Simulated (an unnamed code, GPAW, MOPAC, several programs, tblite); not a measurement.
# CrSTe (Janus 2H monolayer) from semi-empirical methods to plane-wave DFT

CrSTe as a Janus 2H monolayer, relaxed with r2SCAN in the unnamed code, was computed with several methods. In-plane lattice: a = 3.272 Å, b = 3.272 Å, γ = 120.0°; thickness between the outer nuclei 3.14 Å. Around Cr lie 3 S at 2.32 Å and 3 Te at 2.61 Å; around S lie 3 Cr at 2.32 Å; around Te lie 3 Cr at 2.61 Å and 6 Te at 3.27 Å. Simulation only: spin-unpolarised, and no claim that this is the phase found in nature.

```
CELL_PARAMETERS angstrom
3.27230 0.00000 0.00000
-1.63615 2.83390 0.00000
0.00000 0.00000 30.55023
ATOMIC_POSITIONS crystal
Cr 0.33333 0.66667 0.29946
S 0.66667 0.33333 0.34358
Te 0.66667 0.33333 0.24074
```
Periodic in the plane only; c spans the vacuum.

Gaps and times are for a single point on this cell. Times are rough, from shared hosts (Arm Neoverse V1), and each method has its own mesh and cell size. PM7 (MOPAC): levels, charges or heat of formation failed a check of plausibility, so no values are given. PM6 (MOPAC), PM7 (MOPAC), GFN1-xTB (tblite), GFN2-xTB (tblite) treat a cluster of cells at its zone centre, which samples few k points: where these miss a band edge, the gap comes out too large for that reason alone. Gaps from k meshes are read at a limited set of points (mesh, symmetry points, PBE's band edges), so each method's own least gap may be somewhat smaller. xTB and the PM methods were fitted mostly to molecules, and can miss a solid's gap by electronvolts. Minimal bases can be far off for gaps. The open d shell was run without spin, which may not be the ground state of these methods, hybrids least of all. GLLB-SC's gap includes the derivative discontinuity. d marks a direct gap, i an indirect one (no mark: not told apart), a dash a value that wasn't computed or didn't pass its checks.

```
                              method              kind      gap (eV)  atoms computed  processor time
                   GFN1-xTB (tblite)     tight binding             0              27
                   GFN2-xTB (tblite)     tight binding             0              27
light PBE (260 eV and a coarse mesh)  light plane-wave        0.23 i               3           4.7 s
                         PM7 (MOPAC)    semi-empirical             –              27
              PBE/single zeta (GPAW)       small basis  overlap 0.11               3
                                 PBE         semilocal        0.21 i               3            16 s
                              r2SCAN         semilocal        0.24 i               3            42 s
                         PM6 (MOPAC)    semi-empirical          4.09              27
                      GLLB-SC (GPAW)   model potential          0.29               3
```

Spin-orbit coupling is left out, which matters wherever the heavy atoms make up the band edges.
